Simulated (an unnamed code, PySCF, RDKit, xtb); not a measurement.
# CH7LiOSi2: from the formula to a structure, part 3 of 3

Only the formula CH7LiOSi2 is given. Aim: find the structure of lowest free energy at 298.15 K, then its properties.

xtb, the unnamed code and PySCF; isolated molecules.

## 15. Frequencies after a tight-binding relaxation (GFN2-xTB)

start.xyz reads:

```xyz
12
c752c
C      1.664831     0.591845    -1.354062
Li     0.526122    -2.598689    -0.274504
O      0.224643    -1.851431    -1.712047
Si     0.599564    -0.499949    -2.511853
Si     2.691864    -0.503304    -0.253298
H      1.431998    -0.731256    -3.744566
H     -0.585921     0.321549    -2.939241
H      2.333472     1.262875    -1.920523
H      1.020500     1.226799    -0.721841
H      1.827160    -1.399043     0.626167
H      3.546494     0.220201     0.739759
H      3.564100    -1.442583    -1.022919
```

Run with:

```bash
$ xtb start.xyz --gfn 2 --ohess tight
```

Log, shortened:

```text
[...]
         ::                     SUMMARY                     ::
         :::::::::::::::::::::::::::::::::::::::::::::::::::::
         :: total energy             -13.592109474024 Eh    ::
         :: gradient norm              0.000086439759 Eh/a0 ::
         :: HOMO-LUMO gap              2.982400054076 eV    ::
         ::.................................................::
         :: SCC energy               -13.722894064075 Eh    ::
         :: -> isotropic ES            0.098832738644 Eh    ::
         :: -> anisotropic ES          0.012117823791 Eh    ::
         :: -> anisotropic XC          0.002086028569 Eh    ::
         :: -> dispersion             -0.008819314588 Eh    ::
         :: repulsion energy           0.130784590051 Eh    ::
         :: add. restraining           0.000000000000 Eh    ::
         :: total charge               0.000000000000 e     ::
         :::::::::::::::::::::::::::::::::::::::::::::::::::::
[...]
          | TOTAL ENERGY              -13.592109474026 Eh   |
          | TOTAL ENTHALPY            -13.512023136713 Eh   |
          | TOTAL FREE ENERGY         -13.554209788195 Eh   |
          | GRADIENT NORM               0.000086439165 Eh/α |
[...]
```

## 16. Electronic excitations (TD-B3LYP/def2-SVPD)

An in-house driver calls PySCF's response routines at TD-B3LYP/def2-SVPD; it has no typed input.

Log:

```text
coarse grid: 10840 points
cycle   1  E = -703.5925131351  dE =  1.550e-01  |g| = 1.054e+00  |ddm| = 3.833e+00
cycle   2  E = -700.3175304922  dE =  3.275e+00  |g| = 3.068e+00  |ddm| = 4.680e+00
cycle   3  E = -703.7917243885  dE = -3.474e+00  |g| = 3.497e-01  |ddm| = 4.428e+00
cycle   4  E = -703.8161547246  dE = -2.443e-02  |g| = 2.243e-01  |ddm| = 7.500e-01
cycle   5  E = -703.8285068557  dE = -1.235e-02  |g| = 6.032e-02  |ddm| = 2.869e-01
cycle   6  E = -703.8295063269  dE = -9.995e-04  |g| = 1.224e-02  |ddm| = 9.782e-02
cycle   7  E = -703.8295474692  dE = -4.114e-05  |g| = 1.859e-03  |ddm| = 2.195e-02
cycle   8  E = -703.8295486583  dE = -1.189e-06  |g| = 3.263e-04  |ddm| = 3.991e-03
final grid: 94720 points
cycle   9  E = -703.9309510253  dE = -1.099e-04  |g| = 8.549e-03  |ddm| = 7.362e-02
cycle  10  E = -703.9309157866  dE =  3.524e-05  |g| = 1.587e-02  |ddm| = 1.868e-02
cycle  11  E = -703.9309647480  dE = -4.896e-05  |g| = 1.399e-03  |ddm| = 1.327e-02
cycle  12  E = -703.9309651206  dE = -3.726e-07  |g| = 3.825e-04  |ddm| = 1.718e-03
cycle  13  E = -703.9309651592  dE = -3.867e-08  |g| = 1.046e-04  |ddm| = 5.867e-04
cycle  14  E = -703.9309651622  dE = -2.947e-09  |g| = 2.706e-05  |ddm| = 1.466e-04
cycle  15  E = -703.9309651624  dE = -2.372e-10  |g| = 4.264e-06  |ddm| = 4.885e-05
converged SCF energy = -703.9309651624

Static polarisability (au): isotropic 79.431, principal 69.848 78.047 90.398

Singlet excitations
state   eV       nm        f      main configurations
  1   4.7325    262.0   0.00645   H->L 0.98
  2   4.7893    258.9   0.01266   H-1->L 0.97
  3   5.8608    211.5   0.00350   H-1->L+1 0.96
  4   5.9213    209.4   0.01592   H->L+1 0.95
  5   6.2497    198.4   0.00925   H->L+2 0.62, H->L+3 0.25
  6   6.2795    197.4   0.02958   H-1->L+2 0.47, H-2->L 0.33
  7   6.3388    195.6   0.00201   H-2->L 0.56, H-1->L+3 0.21, H-1->L+2 0.19
  8   6.4054    193.6   0.00763   H->L+3 0.60, H->L+2 0.29

Triplet excitations (Tamm-Dancoff, eV): 4.7166 4.7657 5.7258
```

The roots found:

| excited state | energy (eV) | strength |
| --- | --- | --- |
| 1 | 4.732 | 0.0065 |
| 2 | 4.789 | 0.0127 |
| 3 | 5.861 | 0.0035 |
| 4 | 5.921 | 0.0159 |
| 5 | 6.250 | 0.0092 |
| 6 | 6.279 | 0.0296 |
| 7 | 6.339 | 0.0020 |
| 8 | 6.405 | 0.0076 |

## 17. NMR shieldings (GIAO PBE0/pcSseg-1)

An in-house driver calls PySCF's response routines at GIAO PBE0/pcSseg-1; it has no typed input.

Log:

```text
coarse grid: 10840 points
cycle   1  E = -703.4586057594  dE =  1.515e-01  |g| = 1.034e+00  |ddm| = 2.956e+00
cycle   2  E = -702.2444052062  dE =  1.214e+00  |g| = 2.443e+00  |ddm| = 3.657e+00
cycle   3  E = -703.6592033737  dE = -1.415e+00  |g| = 2.191e-01  |ddm| = 3.210e+00
cycle   4  E = -703.6652352062  dE = -6.032e-03  |g| = 1.595e-01  |ddm| = 3.396e-01
cycle   5  E = -703.6715245864  dE = -6.289e-03  |g| = 1.809e-02  |ddm| = 1.448e-01
cycle   6  E = -703.6716080867  dE = -8.350e-05  |g| = 5.225e-03  |ddm| = 2.595e-02
cycle   7  E = -703.6716143982  dE = -6.311e-06  |g| = 6.552e-04  |ddm| = 6.493e-03
final grid: 94720 points
cycle   8  E = -703.7072157135  dE = -9.098e-05  |g| = 1.238e-02  |ddm| = 2.441e-02
cycle   9  E = -703.7071515660  dE =  6.415e-05  |g| = 2.233e-02  |ddm| = 2.631e-02
cycle  10  E = -703.7072438896  dE = -9.232e-05  |g| = 1.160e-03  |ddm| = 1.763e-02
cycle  11  E = -703.7072441017  dE = -2.121e-07  |g| = 4.918e-04  |ddm| = 1.262e-03
cycle  12  E = -703.7072441639  dE = -6.219e-08  |g| = 7.302e-05  |ddm| = 5.144e-04
cycle  13  E = -703.7072441655  dE = -1.525e-09  |g| = 1.159e-05  |ddm| = 9.664e-05
cycle  14  E = -703.7072441655  dE = -3.399e-11  |g| = 3.357e-06  |ddm| = 1.903e-05
converged SCF energy = -703.7072441655

GIAO shielding tensors (ppm)
atom      isotropic    diamagn.    paramagn.     s11        s22        s33       span
  0 C      187.673     259.154     -71.481    172.748    185.776    204.495     31.747
  1 Li      89.278     100.787     -11.509     80.377     83.710    103.746     23.369
  2 O      246.639     396.315    -149.676    168.091    262.255    309.571    141.480
  3 Si     389.069     877.437    -488.368    341.997    354.028    471.182    129.185
  4 Si     413.491     879.041    -465.550    370.674    392.956    476.845    106.171
  5 H       26.061      27.243      -1.183     22.707     24.342     31.132      8.425
  6 H       25.947      28.232      -2.285     22.486     24.060     31.296      8.810
  7 H       31.397      29.161       2.236     26.969     27.977     39.243     12.274
  8 H       30.931      34.931      -4.000     26.795     28.267     37.732     10.937
  9 H       28.666      31.618      -2.952     25.914     27.937     32.148      6.233
 10 H       26.968      28.016      -1.048     23.777     24.487     32.639      8.863
 11 H       27.085      27.862      -0.777     24.200     24.889     32.166      7.965
```

Isotropic shieldings (absolute, not shifts):

| atoms | shielding (ppm) |
| --- | --- |
| C1 | 187.7 |
| Li2 | 89.3 |
| O3 | 246.6 |
| Si4 | 389.1 |
| Si5 | 413.5 |
| H6 | 26.06 |
| H7 | 25.95 |
| H8 | 31.40 |
| H9 | 30.93 |
| H10 | 28.67 |
| H11 | 26.97 |
| H12 | 27.09 |

## 18. The cation at the same geometry (PBE0/def2-TZVPD)

input.yaml reads:

```yaml
crystal:
  periodic: [false, false, false]
  atoms:
    - symbol: C
      position_ang: [1.664831, 0.591845, -1.354062]
    - symbol: Li
      position_ang: [0.526122, -2.598689, -0.274504]
    - symbol: O
      position_ang: [0.224643, -1.851431, -1.712047]
    - symbol: Si
      position_ang: [0.599564, -0.499949, -2.511853]
    - symbol: Si
      position_ang: [2.691864, -0.503304, -0.253298]
    - symbol: H
      position_ang: [1.431998, -0.731256, -3.744566]
    - symbol: H
      position_ang: [-0.585921, 0.321549, -2.939241]
    - symbol: H
      position_ang: [2.333472, 1.262875, -1.920523]
    - symbol: H
      position_ang: [1.020500, 1.226799, -0.721841]
    - symbol: H
      position_ang: [1.827160, -1.399043, 0.626167]
    - symbol: H
      position_ang: [3.546494, 0.220201, 0.739759]
    - symbol: H
      position_ang: [3.564100, -1.442583, -1.022919]
basis:
  gaussian: {orbitals: def2-TZVPD}
total_charge: 1
magnetization: {spin_polarized: true, initial_magnetization: 1}
hamiltonian: {xc: {name: PBE0}}
```

Run with:

```bash
$ dft run input.yaml --threads 2 --pin off --max-ram 4350MiB --events-out events.jsonl --progress --plain --runs-dir runs
```

Log, shortened:

```text
Warning: RAYON_NUM_THREADS=2 ignored (pool sized by the plan → 2); use --threads N
[... 2 set-up lines as earlier in the session ...]
[...]
1472 factors; their error is unknown
[...]
mean field -19142.87162801 eV, -703.4875568249 hartree, gradient 4.6e-6 eV, S^2 0.761064; 4 other end points of the search recorded, 0 dependent functions left out
reference -19142.87167238 eV, -703.4875584555 hartree; 26, 25 occupied and 217, 218 virtual orbitals, 1472 factors
Total energy: -19142.87167238 eV, -703.4875584555 hartree
```

Run time: 46 s. Hardware: 2 threads of Intel Xeon at 2.70GHz, shared host; peak memory 1.2 GiB.

Difference from the parent: 8.95 eV.

## 19. The anion at the same geometry (PBE0/def2-TZVPD)

input.yaml reads:

```yaml
crystal:
  periodic: [false, false, false]
  atoms:
    - {symbol: C, position_ang: [1.664831, 0.591845, -1.354062]}
    - {symbol: Li, position_ang: [0.526122, -2.598689, -0.274504]}
    - {symbol: O, position_ang: [0.224643, -1.851431, -1.712047]}
    - {symbol: Si, position_ang: [0.599564, -0.499949, -2.511853]}
    - {symbol: Si, position_ang: [2.691864, -0.503304, -0.253298]}
    - {symbol: H, position_ang: [1.431998, -0.731256, -3.744566]}
    - {symbol: H, position_ang: [-0.585921, 0.321549, -2.939241]}
    - {symbol: H, position_ang: [2.333472, 1.262875, -1.920523]}
    - {symbol: H, position_ang: [1.020500, 1.226799, -0.721841]}
    - {symbol: H, position_ang: [1.827160, -1.399043, 0.626167]}
    - {symbol: H, position_ang: [3.546494, 0.220201, 0.739759]}
    - {symbol: H, position_ang: [3.564100, -1.442583, -1.022919]}
basis:
  gaussian:
    orbitals: def2-TZVPD
total_charge: -1
magnetization:
  spin_polarized: true
  initial_magnetization: 1
hamiltonian:
  xc: pbe0
scf:
  lower_state_search: off
```

Run with:

```bash
$ dft run input.yaml --threads 2 --pin off --max-ram 4350MiB --events-out events.jsonl --progress --plain --runs-dir runs
```

Log, shortened:

```text
Warning: RAYON_NUM_THREADS=2 ignored (pool sized by the plan → 2); use --threads N
[... 2 set-up lines as earlier in the session ...]
[...]
1472 factors; their error is unknown
[...]
mean field -19152.04066923 eV, -703.8245128748 hartree, gradient 8.4e-6 eV, S^2 0.750080; 0 other end points of the search recorded, 0 dependent functions left out
reference -19152.04074419 eV, -703.8245156297 hartree; 27, 26 occupied and 216, 217 virtual orbitals, 1472 factors
Total energy: -19152.04074419 eV, -703.8245156297 hartree
Checks for a lower state left out: stability, starts, cluster_reference, orbital_swaps, neighbouring_geometries, increment
```

Run time: 9.6 s. Hardware: 2 threads of Intel Xeon at 2.70GHz, shared host; peak memory 0.82 GiB.

Parent less the species with the added electron: 0.22 eV.

## 20. The triplet at the same geometry (PBE0/def2-TZVPD)

input.yaml: that of step 19 with these lines changed.

```diff
@@ -16,11 +16,4 @@
 basis:
-  gaussian:
-    orbitals: def2-TZVPD
-total_charge: -1
-magnetization:
-  spin_polarized: true
-  initial_magnetization: 1
-hamiltonian:
-  xc: pbe0
-scf:
-  lower_state_search: off
+  gaussian: {orbitals: def2-TZVPD}
+magnetization: {spin_polarized: true, initial_magnetization: 2}
+hamiltonian: {xc: pbe0}
```

Run with:

```bash
$ dft run input.yaml --threads 2 --pin off --max-ram 4350MiB --events-out events.jsonl --progress --plain --runs-dir runs
```

Log, shortened:

```text
Warning: RAYON_NUM_THREADS=2 ignored (pool sized by the plan → 2); use --threads N
[... 2 set-up lines as earlier in the session ...]
[...]
1472 factors; their error is unknown
[...]
mean field -19146.66758953 eV, -703.6270558377 hartree, gradient 5.2e-6 eV, S^2 2.008505; 5 other end points of the search recorded, 0 dependent functions left out
reference -19146.66764246 eV, -703.6270577828 hartree; 27, 25 occupied and 216, 218 virtual orbitals, 1472 factors
Total energy: -19146.66764246 eV, -703.6270577828 hartree
```

Wall time 61 s (2 threads of Intel Xeon at 2.70GHz, shared host); peak memory 1.2 GiB.

It lies 5.16 eV above the singlet.

## 21. Summary of results

What follows sums up all 3 parts.

| quantity | value |
| --- | --- |
| lowest structure found | [H]1[Li][O][SiH2][CH2][SiH2]1 ‡, singlet, C1 |
| next finalist | [Li][O][SiH2]C[SiH3], singlet, 1.5 kcal/mol higher in G |
| share at equilibrium, among the finalists | 92.7 % |
| funnel | 78 starts, 70 minima at GFN2-xTB, 16 screening runs, 3 rescued, 6 relaxed, 4 ranked |
| harmonic wavenumbers, lowest and highest (PBE0-D3(BJ)/def2-SVP) | 89 and 3139 cm⁻¹ |
| rotational constants, same geometry | 0.1641, 0.0867, 0.06141 cm⁻¹ |
| dipole moment (PBE0/def2-TZVPD) | 4.86 D |
| HOMO energy (PBE0/def2-TZVPD) | -6.98 eV |
| LUMO energy (PBE0/def2-TZVPD) | -0.96 eV |
| HOMO–LUMO gap (PBE0/def2-TZVPD) | 6.02 eV |
| lowest excitation (TD-B3LYP/def2-SVPD) | 4.73 eV (f = 0.006) |
| strongest of the states computed, same level | 6.28 eV (f = 0.030) |
| lowest triplet excitation, same level, Tamm-Dancoff | 4.72 eV |
| vertical ionisation energy | 8.95 eV |
| vertical electron affinity | 0.22 eV |
| vertical triplet less singlet | +5.16 eV |

The lowest structure found is `[H]1[Li][O][SiH2][CH2][SiH2]1` ‡. The next finalist is drawn with the same bonds, or is the same ion pair with the metal elsewhere. PBE0-D3(BJ)/def2-SVP, HF/def2-SVP and MP2/def2-SVP already put its bonding pattern lowest among the structures in one piece. One minimum inside the window was never screened. The search is not exhaustive (a finite list of starts, one conformer a finalist), so a lower isomer can't be ruled out. Patterns outside the rules of the enumeration were met only by chance. Bonds to the alkali or alkaline-earth atom are largely ionic, and its place along soft bends is ill-defined.

‡ marks the bonded skeleton alone, with all bonds drawn single: no Lewis structure was assigned that passes a check against the bond lengths.
